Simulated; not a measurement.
# PdS2: a trial structure relaxed, part 2 of 3

Aim: relax a trial structure of PdS2 and see where it ends.

DFT PBE, scalar-relativistic, plane waves, PAW. The steps go on from the part before.

**5. Another rough relaxation**

The end of the coarse run is made exact in the group found at a tolerance of 0.06 Å and reduced to its primitive cell.

File input.yaml:

```yaml
crystal:
  lattice:
    - [3.3950728685, 0.0, 0.0]
    - [0.0, 3.3950728685, 0.0]
    - [0.0, 0.0, 4.6528710659]
  atoms:
    - { symbol: Pd, position: [0.0, 0.0, 0.625255813] }
    - { symbol: S, position: [0.5, 0.5, 0.3244459098] }
    - { symbol: S, position: [0.0, 0.0, 0.1123521572] }
basis:
  ecutwfc: 420
kpoints:
  mp_grid: { grid: [6, 6, 4] }
hamiltonian:
  xc: pbe
scf:
  occupations: { method: gaussian, width: 0.1 }
  lower_state_search: "off"
output:
  forces: true
  stress: true
  eigenvalues: true
relax:
  adjacent_minimum: "off"
  f_tol: 0.04
  max_steps: 70
  cell: { stress_tol: 0.4 }
```

Command:

```bash
$ dft run input.yaml --threads 1 --pin off --max-ram 2560MiB --backend cpu --events-out ev --progress --plain --runs-dir out
```

The program printed:

```text
Warning: RAYON_NUM_THREADS=1 ignored (pool sized by the plan → 1); use --threads N
Engine: dft, aarch64-unknown-linux-gnu
Pseudopotentials: kind: paw
Pseudopotential: Pd, paw, valence charge 18, recommended cutoff 420 eV (normal), Pd.paw
Pseudopotential: S, paw, valence charge 6, recommended cutoff 420 eV (normal), S.paw
Functional definition: PBE
  parameter kappa = 0.804
  parameter beta = 0.06672455060314922
  exchange = pbe_x(kappa = kappa, mu = beta*pi^2/3)
  correlation = pbe_c(beta = beta)
Crystal: 3 atoms, lattice volume = 53.631 Å³
Basis set: ecut = 420 eV, 1059 PW (Γ), exchange–correlation on 48×48×64 points (8 copies of the dense FFT grid, shifted against one another)
Bands: 19, of which v1, the nominal top of the filled ones, is band 15 counted from 1 (14 counted from 0)
Symmetry: 8 space group operations
Space group: P4mm (ITA 99), of the structure as read, at distance tolerance 3.8e-5 Å
k-points: 30 of 144 (time reversal used)
Non-local potential: Pd, projectors of the file, l = 0: 2, l = 1: 2, l = 2: 2, l = 3: 1
Non-local potential: S, projectors of the file, l = 0: 2, l = 1: 2, l = 2: 2
PAW form: soft (Blöchl's): semilocal exchange-correlation on the pseudo side does not see the compensation charge
PAW one-centre angular grid: Pd, 590 points (default); XC on 64 Gauss nodes
PAW one-centre angular grid: S, 110 points (default); XC on 64 Gauss nodes
Initial density: superposition of atomic densities (neutral atoms: chi_scale 0, normalization atom), corrected by the library's trained network
Initial wavefunctions: pseudopotential atomic-orbital guess
Functional: x = pbe(κ = 0.804, μ = 0.2195149727645171), c = pbe(β = 0.06672455060314922)
SCF iter   1: F=—  HF=-8775.810921 eV  |F-HF|=—  |Δ(HF+E_count)|=         —  Δρ=4.03e-3  dr2=7.09e-3  ethr=1.77e-3  ⟨swp⟩=5.2  Hψ=2813  notcnv=0
preconditioner: auto → LDOS  [metal: Δε(μ)=0.042 eV  Ē_g=8.361 eV  σ=0.100 eV  W_gap=0.23  n_scr=14 (ndim 8)  ℏωp=23.8 eV  f_vac=0.018  D(μ)=1.99/eV (n_scr^D=14)  β→1.0]
SCF iter   2: F=—  HF=-8775.812897 eV  |F-HF|=—  |Δ(HF+E_count)|=   1.98e-3  Δρ=1.49e-3  dr2=1.62e-3  ethr=2.36e-5  ⟨swp⟩=2.1  Hψ=1137  notcnv=0
SCF iter   3: F=—  HF=-8775.812539 eV  |F-HF|=—  |Δ(HF+E_count)|=   3.59e-4  Δρ=6.38e-4  dr2=3.79e-4  ethr=5.39e-6  ⟨swp⟩=2.0  Hψ=894  notcnv=0
SCF iter   4: F=—  HF=-8775.812451 eV  |F-HF|=—  |Δ(HF+E_count)|=   8.79e-5  Δρ=1.85e-4  dr2=2.28e-5  ethr=1.26e-6  ⟨swp⟩=2.0  Hψ=851  notcnv=0
SCF iter   5: F=—  HF=-8775.812626 eV  |F-HF|=—  |Δ(HF+E_count)|=   1.76e-4  Δρ=3.72e-5  dr2=1.04e-6  ethr=7.59e-8  ⟨swp⟩=2.2  Hψ=880  notcnv=0
SCF iter   6: F=-8775.812627 eV  HF=-8775.812627 eV  |F-HF|=3.18e-8  |Δ(HF+E_count)|=   2.40e-7  Δρ=1.01e-5  dr2=5.50e-8  ethr=3.33e-10  ⟨swp⟩=3.6  Hψ=2597  notcnv=0
SCF 1 converged in 6 iterations: F = -8775.812627 eV  dr2 = 5.50e-8
relax step   1: F+E_penalty+E_count = -8775.81262670 eV  Δ(F+E_penalty+E_count) = +0.000e0 eV  max|allowed force component| = 1.611e-1 eV/Å  Δτ_max = 0.0000 Å  P = +0.126 GPa  Ω = 53.631 Å³  (6 SCF iters, dr2 threshold 1.00e-7 eV, accepted)
Crystal: 3 atoms, lattice volume = 53.642 Å³
Basis set: ecut = 420 eV, 1043 PW (Γ), exchange–correlation on 48×48×64 points (8 copies of the dense FFT grid, shifted against one another)
Initial density: handed on by an earlier stage of this run
Initial wavefunctions: those handed on with the density
iter 1 solved again at ethr=3.09e-5 eV; its pass at ethr=3.10e-3 eV (dr2=9.26e-3 eV) is discarded
SCF iter   1: F=—  HF=-8775.818948 eV  |F-HF|=—  |Δ(HF+E_count)|=         —  Δρ=3.43e-3  dr2=9.24e-3  ethr=3.09e-5  ⟨swp⟩=1.2  Hψ=2667  notcnv=0
preconditioner: auto → LDOS  [metal: Δε(μ)=0.005 eV  Ē_g=8.377 eV  σ=0.100 eV  W_gap=0.03  n_scr=14 (ndim 8)  ℏωp=23.8 eV  f_vac=0.017  D(μ)=2.45/eV (n_scr^D=20)  β→1.0]
SCF iter   2: F=—  HF=-8775.817898 eV  |F-HF|=—  |Δ(HF+E_count)|=   1.05e-3  Δρ=9.91e-4  dr2=5.69e-4  ethr=3.08e-5  ⟨swp⟩=2.4  Hψ=822  notcnv=0
SCF iter   3: F=—  HF=-8775.817797 eV  |F-HF|=—  |Δ(HF+E_count)|=   1.00e-4  Δρ=6.47e-4  dr2=3.76e-4  ethr=1.90e-6  ⟨swp⟩=2.0  Hψ=892  notcnv=0
SCF iter   4: F=—  HF=-8775.817726 eV  |F-HF|=—  |Δ(HF+E_count)|=   7.16e-5  Δρ=1.36e-4  dr2=1.37e-5  ethr=1.25e-6  ⟨swp⟩=2.0  Hψ=827  notcnv=0
SCF iter   5: F=—  HF=-8775.817883 eV  |F-HF|=—  |Δ(HF+E_count)|=   1.57e-4  Δρ=4.68e-5  dr2=7.71e-7  ethr=4.56e-8  ⟨swp⟩=2.0  Hψ=866  notcnv=0
SCF iter   6: F=-8775.817883 eV  HF=-8775.817883 eV  |F-HF|=8.62e-10  |Δ(HF+E_count)|=   1.17e-7  Δρ=8.20e-6  dr2=2.12e-8  ethr=1.00e-9  ⟨swp⟩=5.1  Hψ=2476  notcnv=0
SCF 2 converged in 6 iterations: F = -8775.817883 eV  dr2 = 2.12e-8
relax step   2: F+E_penalty+E_count = -8775.81788289 eV  Δ(F+E_penalty+E_count) = -5.256e-3 eV  max|allowed force component| = 1.661e-1 eV/Å  Δτ_max = 0.0201 Å  P = +0.190 GPa  Ω = 53.642 Å³  energy of the carried Pulay correction = -1.806e-6 eV  (6 SCF iters, dr2 threshold 3.00e-7 eV, accepted)
Crystal: 3 atoms, lattice volume = 53.928 Å³
Basis set: ecut = 420 eV, 1051 PW (Γ), exchange–correlation on 48×48×64 points (8 copies of the dense FFT grid, shifted against one another)
SCF iter   1: F=—  HF=-8775.990627 eV  |F-HF|=—  |Δ(HF+E_count)|=         —  Δρ=3.50e-2  dr2=9.43e-1  ethr=3.10e-3  ⟨swp⟩=5.4  Hψ=2627  notcnv=0
preconditioner: auto → LDOS  [metal: Δε(μ)=0.044 eV  Ē_g=8.548 eV  σ=0.100 eV  W_gap=0.24  n_scr=14 (ndim 8)  ℏωp=23.7 eV  f_vac=0.019  D(μ)=1.94/eV (n_scr^D=14)  β→1.0]
SCF iter   2: F=—  HF=-8775.881659 eV  |F-HF|=—  |Δ(HF+E_count)|=   1.09e-1  Δρ=1.02e-2  dr2=3.93e-2  ethr=3.10e-3  ⟨swp⟩=2.0  Hψ=918  notcnv=0
SCF iter   3: F=—  HF=-8775.870814 eV  |F-HF|=—  |Δ(HF+E_count)|=   1.08e-2  Δρ=2.72e-3  dr2=5.06e-3  ethr=1.31e-4  ⟨swp⟩=2.0  Hψ=1010  notcnv=0
SCF iter   4: F=—  HF=-8775.869181 eV  |F-HF|=—  |Δ(HF+E_count)|=   1.63e-3  Δρ=6.36e-4  dr2=1.67e-4  ethr=1.69e-5  ⟨swp⟩=2.0  Hψ=844  notcnv=0
SCF iter   5: F=—  HF=-8775.869419 eV  |F-HF|=—  |Δ(HF+E_count)|=   2.38e-4  Δρ=1.69e-4  dr2=1.35e-5  ethr=5.57e-7  ⟨swp⟩=2.1  Hψ=983  notcnv=0
SCF iter   6: F=—  HF=-8775.869419 eV  |F-HF|=—  |Δ(HF+E_count)|=   2.65e-7  Δρ=4.77e-5  dr2=9.46e-7  ethr=4.51e-8  ⟨swp⟩=2.0  Hψ=828  notcnv=0
SCF iter   7: F=-8775.869419 eV  HF=-8775.869419 eV  |F-HF|=3.26e-8  |Δ(HF+E_count)|=   2.35e-7  Δρ=1.18e-5  dr2=5.68e-8  ethr=1.00e-9  ⟨swp⟩=5.5  Hψ=2494  notcnv=0
SCF 3 converged in 7 iterations: F = -8775.869419 eV  dr2 = 5.68e-8
relax step   3: F+E_penalty+E_count = -8775.86941907 eV  Δ(F+E_penalty+E_count) = -5.154e-2 eV  max|allowed force component| = 4.015e-1 eV/Å  Δτ_max = 0.1951 Å  P = +1.451 GPa  Ω = 53.928 Å³  energy of the carried Pulay correction = -5.002e-5 eV  (7 SCF iters, dr2 threshold 3.00e-7 eV, accepted)
[... from here on, the SCF cycles and remarks between the steps are left out ...]
relax step   4: F+E_penalty+E_count = -8775.95903488 eV  Δ(F+E_penalty+E_count) = -8.962e-2 eV  max|allowed force component| = 6.267e-1 eV/Å  Δτ_max = 0.1951 Å  P = +2.309 GPa  Ω = 54.524 Å³  energy of the carried Pulay correction = -1.497e-4 eV  (7 SCF iters, dr2 threshold 3.00e-7 eV, accepted)
relax step   5: F+E_penalty+E_count = -8775.98956353 eV  Δ(F+E_penalty+E_count) = -3.053e-2 eV  max|allowed force component| = 7.412e-1 eV/Å  Δτ_max = 0.1951 Å  P = +2.490 GPa  Ω = 55.425 Å³  energy of the carried Pulay correction = -2.983e-4 eV  (7 SCF iters, dr2 threshold 3.00e-7 eV, accepted)
relax step   6: F+E_penalty+E_count = -8775.95008862 eV  Δ(F+E_penalty+E_count) = +3.947e-2 eV  max|allowed force component| = 5.872e-1 eV/Å  Δτ_max = 0.0806 Å  P = -5.453 GPa  Ω = 60.168 Å³  energy of the carried Pulay correction = -1.042e-3 eV  (7 SCF iters, dr2 threshold 3.00e-7 eV, rejected (line search))
relax step   7: F+E_penalty+E_count = -8776.03867473 eV  Δ(F+E_penalty+E_count) = -4.911e-2 eV  max|allowed force component| = 3.309e-2 eV/Å  Δτ_max = 0.0482 Å  P = -0.777 GPa  Ω = 56.653 Å³  energy of the carried Pulay correction = -4.970e-4 eV  (8 SCF iters, accepted)
relax step   8: F+E_penalty+E_count = -8776.04399734 eV  Δ(F+E_penalty+E_count) = -5.323e-3 eV  max|allowed force component| = 5.692e-2 eV/Å  Δτ_max = 0.0048 Å  P = -0.323 GPa  Ω = 56.228 Å³  energy of the carried Pulay correction = -4.287e-4 eV  (5 SCF iters, dr2 threshold 3.00e-7 eV, accepted)
relax step   9: F+E_penalty+E_count = -8776.04917530 eV  Δ(F+E_penalty+E_count) = -5.178e-3 eV  max|allowed force component| = 2.849e-2 eV/Å  Δτ_max = 0.0253 Å  P = +0.378 GPa  Ω = 55.722 Å³  energy of the carried Pulay correction = -3.467e-4 eV  (6 SCF iters, dr2 threshold 3.00e-7 eV, accepted)
relax step  10: F+E_penalty+E_count = -8776.04946687 eV  Δ(F+E_penalty+E_count) = -2.916e-4 eV  max|allowed force component| = 1.063e-2 eV/Å  Δτ_max = 0.0048 Å  P = +0.040 GPa  Ω = 55.883 Å³  energy of the carried Pulay correction = -3.729e-4 eV  (4 SCF iters, dr2 threshold 3.00e-7 eV, accepted)
Basis set: ecut = 420 eV, 1069 PW (Γ), exchange–correlation on 48×48×72 points (8 copies of the dense FFT grid, shifted against one another)
Initial wavefunctions: pseudopotential atomic-orbital guess (no wavefunctions were taken with the density)
iter 1 solved again at ethr=6.02e-8 eV; its pass at ethr=3.10e-3 eV (dr2=1.81e-5 eV) is discarded
SCF iter   1: F=—  HF=-8776.049407 eV  |F-HF|=—  |Δ(HF+E_count)|=         —  Δρ=1.82e-4  dr2=8.40e-7  ethr=6.02e-8  ⟨swp⟩=3.2  Hψ=4410  notcnv=0
preconditioner: auto → LDOS  [metal: Δε(μ)=0.040 eV  Ē_g=8.861 eV  σ=0.100 eV  W_gap=0.22  n_scr=14 (ndim 8)  ℏωp=23.3 eV  f_vac=0.015  D(μ)=1.88/eV (n_scr^D=14)  β→1.0]
SCF iter   2: F=—  HF=-8776.049798 eV  |F-HF|=—  |Δ(HF+E_count)|=   3.91e-4  Δρ=2.23e-5  dr2=2.42e-7  ethr=2.80e-9  ⟨swp⟩=2.0  Hψ=1023  notcnv=0
SCF iter   3: F=—  HF=-8776.049798 eV  |F-HF|=—  |Δ(HF+E_count)|=   6.89e-8  Δρ=1.10e-5  dr2=7.37e-8  ethr=8.07e-10  ⟨swp⟩=2.1  Hψ=998  notcnv=0
SCF iter   4: F=—  HF=-8776.049798 eV  |F-HF|=—  |Δ(HF+E_count)|=   8.35e-9  Δρ=3.75e-6  dr2=6.66e-9  ethr=2.46e-10  ⟨swp⟩=2.1  Hψ=818  notcnv=0
SCF iter   5: F=-8776.049798 eV  HF=-8776.049798 eV  |F-HF|=3.87e-10  |Δ(HF+E_count)|=   1.19e-9  Δρ=7.68e-7  dr2=6.25e-10  ethr=6.40e-12  ⟨swp⟩=4.4  Hψ=2049  notcnv=0
SCF 11 converged in 5 iterations: F = -8776.049798 eV  dr2 = 6.25e-10
relax step  11: F+E_penalty+E_count = -8776.04979818 eV  Δ(F+E_penalty+E_count) = -3.313e-4 eV  max|allowed force component| = 1.054e-2 eV/Å  Δτ_max = 0.0000 Å  P = +0.035 GPa  Ω = 55.883 Å³  stress off target by 7.06e-2 GPa  SCF on the basis re-selected at this cell (its energy is not comparable with the rows above)  (5 SCF iters)
basis re-selected at this cell: Δ(F+E_penalty+E_count) = -3.313e-4 eV, ΔP = -0.005 GPa vs the last step (what re-selecting the basis moved, of the pressure what is left beyond the Pulay correction that the steps carried, after the strain that the cell walked since its last selection, with what the two solves' SCF thresholds leave and, on support functions, any second-order correction that the steps lacked; it is no measure of the basis error at this ecutwfc). The dense FFT grid was sized anew with the basis: this SCF ran on 24×24×36 points, the steps before it on 24×24×32, so part of this shift can come from that change (see relax.cell in the input reference). This SCF's stress stands 7.06e-2 GPa from its target on what of the cell is left free (relax.cell.stress_tol is 4.00e-1 GPa) and its largest allowed force component is 1.05e-2 eV/Å (relax.f_tol is 4.00e-2 eV/Å): within both
SCF converged after 5 iterations
Free energy (F): -8776.049798 eV
Harris-Foulkes:  -8776.049798 eV  (|F-HF|=3.87e-10)
Internal energy: -8776.040416 eV  (E = F + TS)
E sigma→0 (E₀):  -8776.045107 eV
Entropy (-TS):   -0.009382 eV (-3.127 meV/atom)
Fermi energy:    9.238894 eV
--- Per-component energies (eV) ---
  E_band       = -305.073573
  E_kinetic    = 721.584356
  E_local      = -3272.169992  (includes V_loc(G=0)·N_el)
  E_nonlocal   = 274.890849
  E_hartree    = 1346.102837
  E_xc         = -360.314318
  E_vxc        = -383.176097  (∫ρ·V_xc dr)
  E_paw        = -4950.147913  (= ΣΔE_a)
  E_vpaw       = -338.408917  (= ΣTr[D̂ρ^β])
  E_aug_tail   = 0.000210  (compensation charges beyond the density's cutoff)
  E_ewald      = -2535.986446
  E_smearing   = -0.009382  (= −TS)
  E_closure    = -0.000000  (closes the sum)
  Σ components = -8776.049798   (vs F -8776.049798, Δ=0.00e0)
--- Forces (eV/Å), atoms counted from 1 ---
  atom   1  Pd     0.00000000    -0.00000000     0.01053307
  atom   2  S      0.00000000    -0.00000000    -0.00211297
  atom   3  S     -0.00000000     0.00000000    -0.00843558
  max |Σ_I F_I| component: 1.55e-5 eV/Å
--- Stress (GPa, compression-positive) ---
        0.016807      -0.000000      -0.000000
       -0.000000       0.016807      -0.000000
       -0.000000      -0.000000       0.070635
  P = ⅓ Tr σ = 0.0347 GPa (0.347 kbar)
--- Band table (eV; the first three rows and the last of 30) ---
  k-point 0: bands = ["-75.8283", "-41.6352", "-41.5032", "-41.5032", "-5.0538", "-2.8546", "4.5222", "5.2127", "5.7289", "5.7289", "6.0703", "6.7638", "7.4921", "7.4921", "9.1975", "9.8113", "9.8113", "13.7735", "15.8291"]
  k-point 1: bands = ["-75.8283", "-41.6355", "-41.5033", "-41.5033", "-4.8723", "-2.9682", "3.7172", "5.2222", "5.5354", "5.5354", "6.0720", "6.9471", "7.8041", "7.8041", "9.7036", "9.7898", "9.7898", "14.4256", "16.6432"]
  k-point 2: bands = ["-75.8283", "-41.6357", "-41.5033", "-41.5033", "-4.6501", "-3.1251", "3.1588", "5.2318", "5.3817", "5.3817", "6.0737", "6.8604", "8.0877", "8.0877", "9.7592", "9.7592", "10.1923", "16.1797", "16.5966"]
  k-point 29: bands = ["-75.8268", "-41.6330", "-41.5196", "-41.5196", "-3.3597", "-2.2984", "3.5895", "3.6722", "3.6722", "6.1444", "6.1444", "6.1466", "7.0912", "8.2814", "8.2814", "8.7612", "9.0521", "16.8441", "17.9250"]
--- Relaxed structure (10 steps of the walk, 9 accepted, 1 SCFs on fresh bases) ---
  F+E_penalty+E_count = -8776.04979818 eV   max|allowed force component| = 1.054e-2 eV/Å   (the final SCF, on the basis selected at the relaxed cell)
  cell:  # Å, volume = 55.8828 Å³
    - [3.4153432240572337, 1.517136182116125e-34, 2.665825005718334e-33]
    - [1.7338699224184286e-34, 3.4153432240572337, 0.0]
    - [3.6534532589692896e-33, 0.0, 4.790818351728322]
  atoms:
    - { symbol: Pd, position: [1.7443615522771656e-33, 2.470827642944654e-83, 0.5650537601314766] }
    - { symbol: S, position: [0.49999999999999994, 0.49999999999999994, 0.45202234338228464] }
    - { symbol: S, position: [-7.799990680914155e-35, -1.0295115178936058e-84, 0.044977776486238664] }
```

Wall time 26 s (1 thread of Arm Neoverse V2, shared host); peak memory 0.33 GiB.

Relaxation path:

| step | E - E(step 1) (eV/cell) | largest force component (eV/Å) | pressure (GPa) | volume (Å³) |
| --- | --- | --- | --- | --- |
| 1 | 0.0000 | 0.1611 | 0.13 | 53.63 |
| 2 | -0.0053 | 0.1661 | 0.19 | 53.64 |
| 3 | -0.0568 | 0.4015 | 1.45 | 53.93 |
| 4 | -0.1464 | 0.6267 | 2.31 | 54.52 |
| 5 | -0.1769 | 0.7412 | 2.49 | 55.42 |
| 6 | -0.1375 | 0.5872 | -5.45 | 60.17 |
| 7 | -0.2260 | 0.0331 | -0.78 | 56.65 |
| 8 | -0.2314 | 0.0569 | -0.32 | 56.23 |
| 9 | -0.2365 | 0.0285 | 0.38 | 55.72 |
| 10 | -0.2368 | 0.0106 | 0.04 | 55.88 |
| 11 | -0.2372 | 0.0105 | 0.03 | 55.88 |

Step 1 is the start. Step 11 repeats the geometry before it on a plane-wave basis chosen anew for that cell, so its energy need not be comparable with the rows above. Step 6 was tried and not accepted.

|  | before | after | change |
| --- | --- | --- | --- |
| a (Å) | 3.395 | 3.415 | +0.6 % |
| b (Å) | 3.395 | 3.415 | +0.6 % |
| c (Å) | 4.653 | 4.791 | +3.0 % |
| volume (Å³/atom) | 17.88 | 18.63 | +4.2 % |
| shortest distance (Å) | 2.266 | 2.299 | +1.4 % |
| space group (0.01 Å) | P4mm | P4mm | same |

The run keeps the 8 symmetry operations of the start, so it could not have lowered the symmetry.

**6. Spin check on a coarse mesh**

File input.yaml:

```yaml
crystal:
  lattice:
    - [3.4153432241, 0.0, 0.0]
    - [0.0, 3.4153432241, 0.0]
    - [0.0, 0.0, 4.7908183517]
  atoms:
    - { symbol: Pd, position: [0.0, 0.0, 0.5650537601], spin: 1.0 }
    - { symbol: S, position: [0.5, 0.5, 0.4520223434] }
    - { symbol: S, position: [0.0, 0.0, 0.0449777765] }
basis:
  ecutwfc: 420
kpoints:
  mp_grid: { grid: [6, 6, 4] }
hamiltonian:
  xc: pbe
scf:
  occupations: { method: gaussian, width: 0.1 }
  lower_state_search: "off"
output:
  forces: true
  stress: true
  eigenvalues: true
  populations: true
magnetization:
  spin_polarized: true
```

Command:

```bash
$ dft run input.yaml --threads 1 --pin off --max-ram 2560MiB --backend cpu --events-out ev --progress --plain --runs-dir out
```

The program printed, cut to the lines that bear on the results:

```text
[...]
SCF converged after 16 iterations
Magnetization: 0.0000 μB (15.0000 up, 15.0000 down)
Absolute magnetization: 0.0000 μB (∫|ρ↑−ρ↓|, with the PAW one-centre terms)
Spin contamination: 0.0000 ħ² per cell (⟨S²⟩ above its minimum at these occupations)
Per-site moments (μB) at R_I (Å): [(2.3539614346771737e-7, 0.9484318738911603), (1.216925191795813e-6, 1.0209288318472403), (4.117262033625256e-6, 0.9484318738911603)]
[...]
--- Band table (eV; the first three rows and the last of 60) ---
  k-point 0 ↑: bands = ["-75.8283", "-41.6352", "-41.5033", "-41.5033", "-5.0539", "-2.8546", "4.5222", "5.2127", "5.7289", "5.7289", "6.0703", "6.7638", "7.4921", "7.4921", "9.1975", "9.8113", "9.8113", "13.7735", "15.8291", "16.6853"]
[...]
--- Löwdin populations: 3 sites ---
  site symbol       q [e]    m [muB]
     0     Pd     16.9350     0.0000
     1      S      6.4610     0.0000
     2      S      6.3432     0.0000
  spilling = 0.008693 (of n_electrons = 30.000000)
```

Wall time 9 s (1 thread of Arm Neoverse V2, shared host); peak memory 0.34 GiB.

Site by site:

```
atom  Löwdin electrons
 Pd1             16.93
  S2              6.46
  S3              6.34
```

The Löwdin counts miss 0.26 of the 30 electrons, which the atomic orbitals do not span, so they are no charges.

The same cell is solved with trial moments on Pd. The largest site moment that stays is 0.00 μB and the cell's total 0.00 μB. The workflow keeps spin only above 0.25 μB on a site, so the next run goes without spin.

(Part 2 of 3 ends here.)
